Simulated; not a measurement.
# Yb2AlSi2: the cost of one run

Computed with an electronic-structure code (DFT PBE+U (U_eff = 6 eV on Yb 4f), scalar-relativistic, plane waves, PAW, unless a step's input says otherwise).

**1. Starting point**

It takes space group P4/mbm (No. 127, tetragonal). The conventional cell has a = 6.765 Å, b = 6.765 Å, c = 4.226 Å, α = 90.00°, β = 90.00°, γ = 90.00°. Yb (site symmetry m2m) has 6 Si at 2.84 to 2.96 Å and 4 Al at 3.27 Å as nearest neighbours. Around Al (site symmetry 4/m) lie 4 Si at 2.68 Å. Around Si (site symmetry m2m) lie 1 Si at 2.37 Å and 2 Al at 2.68 Å and 6 Yb at 2.84 to 2.96 Å.

As a file:

```cif
data_structure
_symmetry_space_group_name_H-M 'P4/mbm'
_symmetry_Int_Tables_number 127
_cell_length_a 6.7650
_cell_length_b 6.7650
_cell_length_c 4.2260
_cell_angle_alpha 90.000
_cell_angle_beta 90.000
_cell_angle_gamma 90.000
_cell_volume 193.40
loop_
_atom_site_label
_atom_site_type_symbol
_atom_site_symmetry_multiplicity
_atom_site_Wyckoff_symbol
_atom_site_fract_x
_atom_site_fract_y
_atom_site_fract_z
_atom_site_occupancy
Yb1 Yb 4 h 0.17689 0.67689 0.50000 1
Al1 Al 2 a 0.00000 0.00000 0.00000 1
Si1 Si 4 g 0.37600 0.87600 0.00000 1
```

The moments start at Yb 1.00 μB.

**2. A coarse mesh, to find the state of the open shells**

Input file input.yaml:

```yaml
crystal:
  lattice:
    - [6.765, 0.0, 0.0]
    - [0.0, 6.765, 0.0]
    - [0.0, 0.0, 4.226]
  atoms:
    - { symbol: Yb, position: [0.17689, 0.67689, 0.5], spin: 1.0 }
    - { symbol: Yb, position: [0.32311, 0.17689, 0.5], spin: 1.0 }
    - { symbol: Yb, position: [0.82311, 0.32311, 0.5], spin: 1.0 }
    - { symbol: Yb, position: [0.67689, 0.82311, 0.5], spin: 1.0 }
    - { symbol: Al, position: [0.0, 0.0, 0.0] }
    - { symbol: Al, position: [0.5, 0.5, 0.0] }
    - { symbol: Si, position: [0.376, 0.876, 0.0] }
    - { symbol: Si, position: [0.124, 0.376, 0.0] }
    - { symbol: Si, position: [0.624, 0.124, 0.0] }
    - { symbol: Si, position: [0.876, 0.624, 0.0] }
basis:
  ecutwfc: 420
  ecutrho_ratio: 4
kpoints:
  mp_grid: { grid: [2, 2, 3] }
hamiltonian:
  xc: pbe
  hubbard: { sites: [{ species: Yb, l: f, u_eff: 6.0 }] }
scf:
  occupations: { method: gaussian, width: 0.05 }
output:
  forces: true
  stress: true
  eigenvalues: true
  populations: true
  hubbard: { sites: [{ species: Yb, l: f }] }
magnetization:
  spin_polarized: true
```

On the command line:

```
> dft run input.yaml --threads 8 --pin off --max-ram 22528MiB --backend cpu --events-out ev --progress --plain --runs-dir out
```

What time and memory should one allow on 8 threads of Arm Neoverse V1, shared host?

About 50 s, with a peak of 0.97 GiB.
